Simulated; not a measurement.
# MgZn2O3: what a guessed cell relaxes into, part 3 of 3

Where does this trial cell of MgZn2O3 go when cell and atoms are let free?

DFT PBE, scalar-relativistic, plane waves, PAW. The steps go on from the part before.

### Step 5. Another rough relaxation

The end of the coarse run is made exact in the group found at a tolerance of 0.06 Å and reduced to its primitive cell. The moments had died out, so spin is switched off.

The input, input.yaml:

```yaml
crystal:
  lattice:
    - [4.7639756594, 0.0, 0.0]
    - [-2.3819878297, 4.1257239441, 0.0]
    - [0.0, 0.0, 3.6750449541]
  atoms:
    - { symbol: Mg, position: [0.0, 0.0, 0.5] }
    - { symbol: Zn, position: [0.3333333333, 0.6666666667, 0.0] }
    - { symbol: Zn, position: [0.6666666667, 0.3333333333, 0.0] }
    - { symbol: O, position: [0.0, 0.0, 0.0] }
    - { symbol: O, position: [0.3333333333, 0.6666666667, 0.5] }
    - { symbol: O, position: [0.6666666667, 0.3333333333, 0.5] }
basis:
  ecutwfc: 420
kpoints:
  mp_grid: { grid: [6, 6, 6] }
hamiltonian:
  xc: pbe
scf:
  occupations: { method: gaussian, width: 0.1 }
  lower_state_search: "off"
output:
  forces: true
  stress: true
  eigenvalues: true
relax:
  adjacent_minimum: "off"
  f_tol: 0.04
  max_steps: 70
  cell: { stress_tol: 0.4 }
```

On the command line:

```console
$ dft run input.yaml --threads 1 --pin off --max-ram 2560MiB --backend cpu --events-out ev --progress --plain --runs-dir out
```

The program printed, shortened:

```text
Warning: RAYON_NUM_THREADS=1 ignored (pool sized by the plan → 1); use --threads N
[...]
Pseudopotentials: kind: paw
Pseudopotential: Mg, paw, valence charge 10, recommended cutoff 420 eV (normal), Mg.paw
Pseudopotential: Zn, paw, valence charge 12, recommended cutoff 420 eV (normal), Zn.paw
Pseudopotential: O, paw, valence charge 6, recommended cutoff 420 eV (normal), O.paw
Functional definition: PBE
[...]
Crystal: 6 atoms, lattice volume = 72.232 Å³
[...]
    - [4.763975659428219, 0.0, 0.0]
    - [-2.3819878297141095, 4.125723944075561, 0.0]
    - [0.0, 0.0, 3.6750449541]
  atoms:
    - { symbol: Mg, position: [0.0, 0.0, 0.4999999999999999] }
    - { symbol: Zn, position: [0.33333333333333326, 0.6666666666666665, 0.0] }
    - { symbol: Zn, position: [0.6666666666666666, 0.33333333333333326, 0.0] }
    - { symbol: O, position: [0.0, 0.0, 0.0] }
    - { symbol: O, position: [0.33333333333333326, 0.6666666666666665, 0.4999999999999999] }
    - { symbol: O, position: [0.6666666666666666, 0.33333333333333326, 0.4999999999999999] }
```

Run time: 11 s. Hardware: 1 thread of AMD EPYC 7R43 (Zen 3), shared host; peak memory 0.41 GiB.

Relaxation path:

| step | energy from step 1 (eV/cell) | largest force component (eV/Å) | pressure (GPa) | volume (Å³) |
| --- | --- | --- | --- | --- |
| 1 | 0.0000 | 0.0000 | -0.03 | 72.23 |
| 2 | 0.0000 | 0.0000 | -0.03 | 72.23 |

Step 1 is the start. Step 2 repeats the geometry before it on a plane-wave basis chosen anew for that cell, so its energy need not be comparable with the rows above.

|  | before | after | change |
| --- | --- | --- | --- |
| a (Å) | 4.764 | 4.764 | 0.0 % |
| b (Å) | 4.764 | 4.764 | 0.0 % |
| c (Å) | 3.675 | 3.675 | 0.0 % |
| volume (Å³/atom) | 12.04 | 12.04 | 0.0 % |
| shortest distance (Å) | 1.838 | 1.838 | 0.0 % |
| space group (0.01 Å) | P6/mmm | P6/mmm | same |

The run keeps the 24 symmetry operations of the start, so it could not have lowered the symmetry.

### Step 6. Final relaxation

The end of the coarse run is made exact in the group found at a tolerance of 0.06 Å and reduced to its primitive cell.

Edit input.yaml of step 5 so:

```diff
@@ -15,3 +15,3 @@
 kpoints:
-  mp_grid: { grid: [6, 6, 6] }
+  mp_grid: { grid: [12, 12, 10] }
 hamiltonian:
@@ -20,3 +20,2 @@
   occupations: { method: gaussian, width: 0.1 }
-  lower_state_search: "off"
 output:
@@ -27,4 +26,4 @@
   adjacent_minimum: "off"
-  f_tol: 0.04
-  max_steps: 70
-  cell: { stress_tol: 0.4 }
+  f_tol: 0.01
+  max_steps: 80
+  cell: { stress_tol: 0.05 }
```

On the command line:

```console
$ dft run input.yaml --threads 1 --pin off --max-ram 2560MiB --backend cpu --events-out ev --progress --plain --runs-dir out
```

The program printed:

```text
Warning: RAYON_NUM_THREADS=1 ignored (pool sized by the plan → 1); use --threads N
[... 10 set-up lines as earlier in the session ...]
Crystal: 6 atoms, lattice volume = 72.232 Å³
Basis set: ecut = 420 eV, 1375 PW (Γ), exchange–correlation on 64×64×50 points (8 copies of the dense FFT grid, shifted against one another)
Bands: 32, of which v1, the nominal top of the filled ones, is band 26 counted from 1 (25 counted from 0)
Symmetry: 24 space group operations
Space group: P6/mmm (ITA 191), of the structure as read, at distance tolerance 4.2e-5 Å
k-points: 114 of 1440
[... 7 set-up lines as earlier in the session ...]
Initial density: superposition of atomic densities (neutral atoms: chi_scale 0, normalization atom), corrected by the library's trained network
[... 2 set-up lines as earlier in the session ...]
SCF iter   1: F=—  HF=-10263.949191 eV  |F-HF|=—  |Δ(HF+E_count)|=         —  Δρ=3.82e-3  dr2=6.42e-3  ethr=1.77e-3  ⟨swp⟩=5.6  Hψ=15927  notcnv=0  defer=2
preconditioner: auto → Kerker (q_TF=auto, 2.583 Å⁻¹)  [metal: Δε(μ)=0.107 eV  Ē_g=12.385 eV  σ=0.100 eV  W_gap=0.49  n_scr=20 (ndim 8)  ℏωp=29.0 eV  f_vac=0.000  D(μ)=0.33/eV (n_scr^D=0)]
SCF iter   2: F=—  HF=-10263.948461 eV  |F-HF|=—  |Δ(HF+E_count)|=   7.30e-4  Δρ=1.78e-3  dr2=2.00e-3  ethr=1.23e-5  ⟨swp⟩=2.0  Hψ=6489  notcnv=0  defer=2
SCF iter   3: F=—  HF=-10263.948531 eV  |F-HF|=—  |Δ(HF+E_count)|=   6.97e-5  Δρ=9.47e-4  dr2=6.68e-4  ethr=3.85e-6  ⟨swp⟩=2.6  Hψ=5596  notcnv=0  defer=2
SCF iter   4: F=—  HF=-10263.948474 eV  |F-HF|=—  |Δ(HF+E_count)|=   5.68e-5  Δρ=2.99e-4  dr2=8.48e-5  ethr=1.28e-6  ⟨swp⟩=2.0  Hψ=4658  notcnv=0  defer=2
SCF iter   5: F=—  HF=-10263.948008 eV  |F-HF|=—  |Δ(HF+E_count)|=   4.66e-4  Δρ=1.04e-4  dr2=1.41e-5  ethr=1.63e-7  ⟨swp⟩=2.0  Hψ=5985  notcnv=0  defer=2
SCF iter   6: F=—  HF=-10263.948003 eV  |F-HF|=—  |Δ(HF+E_count)|=   4.49e-6  Δρ=5.33e-5  dr2=3.81e-6  ethr=2.72e-8  ⟨swp⟩=2.2  Hψ=5955  notcnv=0  defer=2
SCF iter   7: F=—  HF=-10263.948002 eV  |F-HF|=—  |Δ(HF+E_count)|=   1.19e-6  Δρ=1.98e-5  dr2=4.89e-7  ethr=7.33e-9  ⟨swp⟩=2.7  Hψ=6201  notcnv=0  defer=2
SCF iter   8: F=-10263.948002 eV  HF=-10263.948002 eV  |F-HF|=1.65e-8  |Δ(HF+E_count)|=   5.42e-8  Δρ=6.51e-6  dr2=4.29e-8  ethr=1.92e-10  ⟨swp⟩=6.3  Hψ=16845  notcnv=0
SCF 1 converged in 8 iterations: F = -10263.948002 eV  dr2 = 4.29e-8
relax step   1: F+E_penalty+E_count = -10263.94800182 eV  Δ(F+E_penalty+E_count) = +0.000e0 eV  max|allowed force component| = 1.426e-17 eV/Å  Δτ_max = 0.0000 Å  P = -0.006 GPa  Ω = 72.232 Å³  (8 SCF iters, dr2 threshold 1.00e-7 eV, accepted)
Crystal: 6 atoms, lattice volume = 72.321 Å³
Initial density: handed on by an earlier stage of this run
Initial wavefunctions: those handed on with the density
iter 1 solved again at ethr=1.56e-8 eV; its pass at ethr=3.10e-3 eV (dr2=8.09e-6 eV) is discarded
SCF iter   1: F=—  HF=-10263.948197 eV  |F-HF|=—  |Δ(HF+E_count)|=         —  Δρ=1.09e-4  dr2=7.07e-6  ethr=1.56e-8  ⟨swp⟩=2.1  Hψ=16212  notcnv=0
preconditioner: auto → Resta (q_TF=auto, 2.582 Å⁻¹)  ε∞=6.5  [insulator: Δε(μ)=0.125 eV  Ē_g=12.396 eV  σ=0.100 eV  W_gap=0.54  n_scr=20 (ndim 8)  ℏωp=29.0 eV  f_vac=0.000  D(μ)=0.32/eV (n_scr^D=0)  ε∞_Penn≈6.5]
SCF iter   2: F=—  HF=-10263.947726 eV  |F-HF|=—  |Δ(HF+E_count)|=   4.72e-4  Δρ=4.59e-5  dr2=1.35e-6  ethr=1.36e-8  ⟨swp⟩=2.0  Hψ=6614  notcnv=0
SCF iter   3: F=—  HF=-10263.947725 eV  |F-HF|=—  |Δ(HF+E_count)|=   2.93e-7  Δρ=1.65e-5  dr2=2.23e-7  ethr=2.59e-9  ⟨swp⟩=2.6  Hψ=5432  notcnv=0
iter 4 did not close the SCF: its close was put off for the readings that it lacked (scf_convergence_deferred on its scf_iter line)
SCF iter   4: F=-10263.947725 eV  HF=-10263.947725 eV  |F-HF|=3.25e-8  |Δ(HF+E_count)|=   4.76e-8  Δρ=8.53e-6  dr2=4.22e-8  ethr=4.29e-10  ⟨swp⟩=2.1  Hψ=5341  notcnv=0
iter 5 did not close the SCF: its close was put off for the readings that it lacked (scf_convergence_deferred on its scf_iter line)
SCF iter   5: F=-10263.947725 eV  HF=-10263.947725 eV  |F-HF|=5.95e-9  |Δ(HF+E_count)|=   7.95e-9  Δρ=2.32e-6  dr2=6.61e-9  ethr=8.12e-11  ⟨swp⟩=2.0  Hψ=5427  notcnv=0
SCF iter   6: F=-10263.947725 eV  HF=-10263.947725 eV  |F-HF|=2.66e-10  |Δ(HF+E_count)|=   2.99e-9  Δρ=6.78e-7  dr2=6.96e-10  ethr=1.27e-11  ⟨swp⟩=2.1  Hψ=12561  notcnv=0
SCF 2 converged in 6 iterations: F = -10263.947725 eV  dr2 = 6.96e-10
relax step   2: F+E_penalty+E_count = -10263.94772518 eV  Δ(F+E_penalty+E_count) = +2.766e-4 eV  max|allowed force component| = 2.776e-17 eV/Å  Δτ_max = 0.0000 Å  P = -0.053 GPa  Ω = 72.321 Å³  energy of the carried Pulay correction = -3.307e-4 eV  (6 SCF iters, dr2 threshold 1.16e-7 eV, accepted)
Crystal: 6 atoms, lattice volume = 72.379 Å³
iter 1 solved again at ethr=1.63e-7 eV; its pass at ethr=3.10e-3 eV (dr2=8.48e-5 eV) is discarded
SCF iter   1: F=—  HF=-10263.948020 eV  |F-HF|=—  |Δ(HF+E_count)|=         —  Δρ=3.33e-4  dr2=7.95e-5  ethr=1.63e-7  ⟨swp⟩=2.0  Hψ=16132  notcnv=0
preconditioner: auto → Resta (q_TF=auto, 2.582 Å⁻¹)  ε∞=6.5  [insulator: Δε(μ)=0.136 eV  Ē_g=12.396 eV  σ=0.100 eV  W_gap=0.56  n_scr=20 (ndim 8)  ℏωp=29.0 eV  f_vac=0.000  D(μ)=0.31/eV (n_scr^D=0)  ε∞_Penn≈6.5]
SCF iter   2: F=—  HF=-10263.947522 eV  |F-HF|=—  |Δ(HF+E_count)|=   4.97e-4  Δρ=1.20e-4  dr2=1.37e-5  ethr=1.53e-7  ⟨swp⟩=2.3  Hψ=6203  notcnv=0
SCF iter   3: F=—  HF=-10263.947519 eV  |F-HF|=—  |Δ(HF+E_count)|=   3.21e-6  Δρ=3.86e-5  dr2=1.23e-6  ethr=2.63e-8  ⟨swp⟩=2.3  Hψ=4714  notcnv=0
SCF iter   4: F=—  HF=-10263.947519 eV  |F-HF|=—  |Δ(HF+E_count)|=   2.85e-7  Δρ=1.88e-5  dr2=2.05e-7  ethr=2.37e-9  ⟨swp⟩=2.0  Hψ=5254  notcnv=0
iter 5 did not close the SCF: its close was put off for the readings that it lacked (scf_convergence_deferred on its scf_iter line)
SCF iter   5: F=-10263.947519 eV  HF=-10263.947519 eV  |F-HF|=5.18e-9  |Δ(HF+E_count)|=   6.34e-8  Δρ=4.91e-6  dr2=2.37e-8  ethr=3.94e-10  ⟨swp⟩=2.0  Hψ=5450  notcnv=0
SCF iter   6: F=-10263.947519 eV  HF=-10263.947519 eV  |F-HF|=4.20e-10  |Δ(HF+E_count)|=   1.04e-9  Δρ=1.68e-6  dr2=1.76e-9  ethr=4.56e-11  ⟨swp⟩=2.0  Hψ=12318  notcnv=0
SCF 3 converged in 6 iterations: F = -10263.947519 eV  dr2 = 1.76e-9
relax step   3: F+E_penalty+E_count = -10263.94751889 eV  Δ(F+E_penalty+E_count) = +2.063e-4 eV  max|allowed force component| = 2.776e-17 eV/Å  Δτ_max = 0.0000 Å  P = +0.055 GPa  Ω = 72.379 Å³  energy of the carried Pulay correction = -5.723e-4 eV  (6 SCF iters, dr2 threshold 1.38e-7 eV, accepted)
Crystal: 6 atoms, lattice volume = 72.393 Å³
iter 1 solved again at ethr=1.10e-8 eV; its pass at ethr=3.10e-3 eV (dr2=5.71e-6 eV) is discarded
SCF iter   1: F=—  HF=-10263.947961 eV  |F-HF|=—  |Δ(HF+E_count)|=         —  Δρ=8.75e-5  dr2=5.45e-6  ethr=1.10e-8  ⟨swp⟩=2.8  Hψ=16049  notcnv=0
preconditioner: auto → Resta (q_TF=auto, 2.582 Å⁻¹)  ε∞=6.5  [insulator: Δε(μ)=0.134 eV  Ē_g=12.394 eV  σ=0.100 eV  W_gap=0.55  n_scr=20 (ndim 8)  ℏωp=28.9 eV  f_vac=0.000  D(μ)=0.31/eV (n_scr^D=0)  ε∞_Penn≈6.5]
SCF iter   2: F=—  HF=-10263.947481 eV  |F-HF|=—  |Δ(HF+E_count)|=   4.80e-4  Δρ=3.64e-5  dr2=1.16e-6  ethr=1.05e-8  ⟨swp⟩=2.0  Hψ=6618  notcnv=0
SCF iter   3: F=—  HF=-10263.947481 eV  |F-HF|=—  |Δ(HF+E_count)|=   2.45e-7  Δρ=1.59e-5  dr2=1.54e-7  ethr=2.22e-9  ⟨swp⟩=2.0  Hψ=5771  notcnv=0
iter 4 did not close the SCF: its close was put off for the readings that it lacked (scf_convergence_deferred on its scf_iter line)
SCF iter   4: F=-10263.947481 eV  HF=-10263.947481 eV  |F-HF|=1.77e-8  |Δ(HF+E_count)|=   5.07e-8  Δρ=5.96e-6  dr2=2.93e-8  ethr=2.95e-10  ⟨swp⟩=2.0  Hψ=5031  notcnv=0
iter 5 did not close the SCF: its close was put off for the readings that it lacked (scf_convergence_deferred on its scf_iter line)
SCF iter   5: F=-10263.947481 eV  HF=-10263.947481 eV  |F-HF|=2.50e-9  |Δ(HF+E_count)|=   6.16e-9  Δρ=1.81e-6  dr2=4.64e-9  ethr=5.63e-11  ⟨swp⟩=2.7  Hψ=5833  notcnv=0
SCF iter   6: F=-10263.947481 eV  HF=-10263.947481 eV  |F-HF|=5.09e-11  |Δ(HF+E_count)|=  7.57e-10  Δρ=8.13e-7  dr2=3.63e-10  ethr=8.92e-12  ⟨swp⟩=2.0  Hψ=11316  notcnv=0
SCF 4 converged in 6 iterations: F = -10263.947481 eV  dr2 = 3.63e-10
relax step   4: F+E_penalty+E_count = -10263.94748098 eV  Δ(F+E_penalty+E_count) = +3.790e-5 eV  max|allowed force component| = 4.664e-17 eV/Å  Δτ_max = 0.0000 Å  P = -0.003 GPa  Ω = 72.393 Å³  energy of the carried Pulay correction = -6.172e-4 eV  (6 SCF iters, dr2 threshold 4.85e-8 eV, accepted)
Initial wavefunctions: pseudopotential atomic-orbital guess (no wavefunctions were taken with the density)
iter 1 solved again at ethr=6.32e-8 eV; its pass at ethr=3.10e-3 eV (dr2=3.29e-5 eV) is discarded
SCF iter   1: F=—  HF=-10263.948425 eV  |F-HF|=—  |Δ(HF+E_count)|=         —  Δρ=1.65e-4  dr2=6.85e-7  ethr=6.32e-8  ⟨swp⟩=3.2  Hψ=25588  notcnv=0
SCF iter   2: F=—  HF=-10263.948078 eV  |F-HF|=—  |Δ(HF+E_count)|=   3.47e-4  Δρ=8.28e-5  dr2=1.43e-7  ethr=1.32e-9  ⟨swp⟩=3.0  Hψ=7017  notcnv=0
SCF iter   3: F=—  HF=-10263.948114 eV  |F-HF|=—  |Δ(HF+E_count)|=   3.63e-5  Δρ=3.62e-5  dr2=3.46e-8  ethr=2.76e-10  ⟨swp⟩=2.0  Hψ=5627  notcnv=0
SCF iter   4: F=—  HF=-10263.948123 eV  |F-HF|=—  |Δ(HF+E_count)|=   8.41e-6  Δρ=4.58e-6  dr2=4.51e-9  ethr=6.65e-11  ⟨swp⟩=2.0  Hψ=6502  notcnv=0
SCF iter   5: F=—  HF=-10263.948123 eV  |F-HF|=—  |Δ(HF+E_count)|=   4.46e-8  Δρ=6.46e-7  dr2=1.06e-10  ethr=8.67e-12  ⟨swp⟩=2.0  Hψ=5654  notcnv=0
SCF iter   6: F=-10263.948123 eV  HF=-10263.948123 eV  |F-HF|=3.64e-12  |Δ(HF+E_count)|=  4.02e-10  Δρ=1.75e-7  dr2=1.52e-11  ethr=1.00e-12  ⟨swp⟩=4.0  Hψ=12986  notcnv=0
SCF 5 converged in 6 iterations: F = -10263.948123 eV  dr2 = 1.52e-11
relax step   5: F+E_penalty+E_count = -10263.94812264 eV  Δ(F+E_penalty+E_count) = -6.417e-4 eV  max|allowed force component| = 3.701e-17 eV/Å  Δτ_max = 0.0000 Å  P = +0.009 GPa  Ω = 72.393 Å³  stress off target by 1.57e-2 GPa  SCF on the basis re-selected at this cell (its energy is not comparable with the rows above)  (6 SCF iters)
basis re-selected at this cell: Δ(F+E_penalty+E_count) = -6.417e-4 eV, ΔP = +0.012 GPa vs the last step (what re-selecting the basis moved, of the pressure what is left beyond the Pulay correction that the steps carried, after the strain that the cell walked since its last selection, with what the two solves' SCF thresholds leave and, on support functions, any second-order correction that the steps lacked; it is no measure of the basis error at this ecutwfc). This SCF's stress stands 1.57e-2 GPa from its target on what of the cell is left free (relax.cell.stress_tol is 5.00e-2 GPa) and its largest allowed force component is 3.70e-17 eV/Å (relax.f_tol is 1.00e-2 eV/Å): within both
SCF converged after 6 iterations
Free energy (F): -10263.948123 eV
Harris-Foulkes:  -10263.948123 eV  (|F-HF|=3.64e-12)
Internal energy: -10263.946572 eV  (E = F + TS)
E sigma→0 (E₀):  -10263.947347 eV
Entropy (-TS):   -0.001551 eV (-0.258 meV/atom)
Fermi energy:    7.142191 eV
--- Per-component energies (eV) ---
  E_band       = -299.341646
  E_kinetic    = 860.113213
  E_local      = -5731.882118  (includes V_loc(G=0)·N_el)
  E_nonlocal   = 1469.629346
  E_hartree    = 2226.505030
  E_xc         = -523.392154
  E_vxc        = -422.063290  (∫ρ·V_xc dr)
  E_paw        = -4422.120013  (= ΣΔE_a)
  E_vpaw       = -928.155561  (= ΣTr[D̂ρ^β])
  E_aug_tail   = 0.006514  (compensation charges beyond the density's cutoff)
  E_ewald      = -4142.806390
  E_smearing   = -0.001551  (= −TS)
  E_closure    = 0.000000  (closes the sum)
  Σ components = -10263.948123   (vs F -10263.948123, Δ=0.00e0)
--- Forces (eV/Å), atoms counted from 1 ---
  atom   1  Mg     0.00000000    -0.00000000     0.00000000
  atom   2  Zn     0.00000000    -0.00000000    -0.00000000
  atom   3  Zn     0.00000000     0.00000000     0.00000000
  atom   4  O      0.00000000    -0.00000000     0.00000000
  atom   5  O      0.00000000    -0.00000000    -0.00000000
  atom   6  O      0.00000000     0.00000000     0.00000000
  max |Σ_I F_I| component: 1.39e-17 eV/Å
--- Stress (GPa, compression-positive) ---
        0.015695      -0.000000      -0.000000
       -0.000000       0.015695      -0.000000
       -0.000000      -0.000000      -0.003150
  P = ⅓ Tr σ = 0.0094 GPa (0.094 kbar)
--- Band table (eV; the first three rows and the last of 114) ---
  k-point 0: bands = ["-66.6011", "-33.4107", "-33.4107", "-33.2673", "-10.8188", "-9.8318", "-9.6609", "0.5533", "0.5533", "0.5665", "0.5665", "0.7521", "0.7521", "0.7814", "0.9719", "0.9719", "1.7195", "2.6541", "3.7669", "3.9453", "3.9453", "4.3838", "4.3838", "4.6944", "6.4466", "6.4990", "6.4990", "12.7127", "12.7127", "13.5739", "13.9091", "16.2215"]
  k-point 1: bands = ["-66.6011", "-33.4106", "-33.4106", "-33.2684", "-10.7704", "-9.7909", "-9.6474", "0.5486", "0.5486", "0.5688", "0.5688", "0.6672", "0.7025", "0.7025", "0.9437", "0.9437", "1.3513", "2.3412", "4.0087", "4.0722", "4.0722", "4.4351", "4.4351", "4.4790", "6.5026", "6.5026", "7.1036", "12.5267", "12.5267", "13.6509", "14.1900", "16.1903"]
  k-point 2: bands = ["-66.6011", "-33.4104", "-33.4104", "-33.2713", "-10.6366", "-9.6804", "-9.6157", "0.2537", "0.5095", "0.5095", "0.5754", "0.5754", "0.6126", "0.6126", "0.6156", "0.8722", "0.8722", "1.8809", "4.1269", "4.4059", "4.4059", "4.4147", "4.5702", "4.5702", "6.5095", "6.5095", "8.4098", "12.0420", "12.0420", "13.7748", "14.9694", "16.1084"]
  k-point 113: bands = ["-66.6011", "-33.4101", "-33.4101", "-33.2789", "-9.7932", "-9.7932", "-9.5448", "-0.9299", "-0.9299", "0.0301", "0.3854", "0.4847", "0.4847", "0.5834", "0.5834", "0.7800", "1.0200", "2.1757", "2.1757", "3.2539", "5.3546", "5.7519", "5.7519", "5.8612", "5.8612", "7.1232", "9.6318", "12.3500", "12.3500", "15.0856", "15.0856", "15.1731"]
--- Relaxed structure (4 steps of the walk, 4 accepted, 1 SCFs on fresh bases) ---
  F+E_penalty+E_count = -10263.94812264 eV   max|allowed force component| = 3.701e-17 eV/Å   (the final SCF, on the basis selected at the relaxed cell)
  cell:  # Å, volume = 72.3933 Å³
    - [4.770881570947629, 0.0, 0.0]
    - [-2.3854407854738144, 4.131704638887657, 0.0]
    - [0.0, 0.0, 3.672572629800322]
  atoms:
    - { symbol: Mg, position: [1.2295424334251328e-35, -3.071546161491282e-35, 0.5] }
    - { symbol: Zn, position: [0.3333333333333333, 0.6666666666666666, 0.0] }
    - { symbol: Zn, position: [0.6666666666666666, 0.3333333333333333, 0.0] }
    - { symbol: O, position: [7.140974662668531e-35, 4.708623535162096e-35, 0.0] }
    - { symbol: O, position: [0.3333333333333333, 0.6666666666666666, 0.5] }
    - { symbol: O, position: [0.6666666666666666, 0.3333333333333333, 0.5] }
```

Run time: 85 s. Hardware: 1 thread of AMD EPYC 7R43 (Zen 3), shared host; peak memory 0.54 GiB.

Step by step:

| step | E - E(step 1) (eV/cell) | largest force component (eV/Å) | pressure (GPa) | volume (Å³) |
| --- | --- | --- | --- | --- |
| 1 | 0.0000 | 0.0000 | -0.01 | 72.23 |
| 2 | 0.0003 | 0.0000 | -0.05 | 72.32 |
| 3 | 0.0005 | 0.0000 | 0.06 | 72.38 |
| 4 | 0.0005 | 0.0000 | 0.00 | 72.39 |
| 5 | -0.0001 | 0.0000 | 0.01 | 72.39 |

Step 1 is the start. Step 5 repeats the geometry before it on a plane-wave basis chosen anew for that cell, so its energy need not be comparable with the rows above.

|  | before | after | change |
| --- | --- | --- | --- |
| a (Å) | 4.764 | 4.771 | +0.1 % |
| b (Å) | 4.764 | 4.771 | +0.1 % |
| c (Å) | 3.675 | 3.673 | -0.1 % |
| volume (Å³/atom) | 12.04 | 12.07 | +0.2 % |
| shortest distance (Å) | 1.838 | 1.836 | -0.1 % |
| space group (0.01 Å) | P6/mmm | P6/mmm | same |

Forces and stress were held to the start's 24 operations: a distortion of lower symmetry was not tested.

### Step 7. Changing settings: basis.precision f64, eigensolver.kind davidson

The input, input.yaml:

```yaml
crystal:
  lattice:
    - [4.7708815709, 0.0, 0.0]
    - [-2.3854407855, 4.1317046389, 0.0]
    - [0.0, 0.0, 3.6725726298]
  atoms:
    - { symbol: Mg, position: [0.0, 0.0, 0.5] }
    - { symbol: Zn, position: [0.3333333333, 0.6666666667, 0.0] }
    - { symbol: Zn, position: [0.6666666667, 0.3333333333, 0.0] }
    - { symbol: O, position: [0.0, 0.0, 0.0] }
    - { symbol: O, position: [0.3333333333, 0.6666666667, 0.5] }
    - { symbol: O, position: [0.6666666667, 0.3333333333, 0.5] }
basis:
  ecutwfc: 420
  precision: f64
kpoints:
  mp_grid: { grid: [12, 12, 10] }
hamiltonian:
  xc: pbe
scf:
  occupations: { method: gaussian, width: 0.1 }
  eigensolver: { kind: davidson }
output:
  forces: true
  eigenvalues: true
  stress: true
```

On the command line:

```console
$ dft run input.yaml --threads 1 --pin off --max-ram 2560MiB --backend cpu --events-out ev --progress --plain --runs-dir out
```

The program printed, shortened:

```text
Warning: RAYON_NUM_THREADS=1 ignored (pool sized by the plan → 1); use --threads N
[...]
[... 5 set-up lines as earlier in the session ...]
[...]
Crystal: 6 atoms, lattice volume = 72.393 Å³
[...]
  atom   3  Zn    -0.00000000     0.00000000     0.00000000
  atom   4  O      0.00000000    -0.00000000     0.00000000
  atom   5  O      0.00000000    -0.00000000     0.00000000
  atom   6  O     -0.00000000     0.00000000     0.00000000
[...]
--- Stress (GPa, compression-positive) ---
        0.015609      -0.000000       0.000000
       -0.000000       0.015609       0.000000
        0.000000       0.000000      -0.002154
  P = ⅓ Tr σ = 0.0097 GPa (0.097 kbar)
--- Band table (eV; the first three rows and the last of 114) ---
[...]
```

Run time: 25 s. Hardware: 1 thread of AMD EPYC 7R43 (Zen 3), shared host; peak memory 0.48 GiB.

| run | ending | energy change | pressure (GPa) | gap (eV) | force (eV/Å) | cycles | time |
| --- | --- | --- | --- | --- | --- | --- | --- |
| step 6 | converged | 0 | 0.0 | 0.00 | 0.00 | - | 85 s |
| variant | converged | 0.0 meV/atom | 0.0 | 0.00 | 0.00 | 7 | 25 s |

Same state: the changed arithmetic precision and solver leaves the energy within 0.5 meV/atom.

### Step 8. Results

The summary covers parts 1 to 3. Changes of volume or cell count from the first structure of part 1.

| quantity | value |
| --- | --- |
| symmetry at the end (tolerance 0.05 Å) | space group P6/mmm (No. 191) |
| conventional cell | a = 4.771 Å, b = 4.771 Å, c = 3.673 Å, α = 90.00°, β = 90.00°, γ = 120.00° |
| volume | 12.07 Å³/atom |
| energy over the elements (uncorrected; H, N, O, F and Cl as molecules) | -1.20 eV/atom |
| gap on the mesh | none (metal) |

What this shows: The symmetry goes from space group P6mm (No. 183) to space group P6/mmm (No. 191), and the volume per atom shrinks by 12.3 % from the first guess. It lies below the elements, which doesn't yet make it stable: competing phases were not computed in this session. No finished test with a distortion of lower symmetry is shown, so the end may be a saddle point. Some metallic runs here have no spin polarisation while others do; where cell and settings agree, the difference is what magnetism gains. Other magnetic orders were not searched.
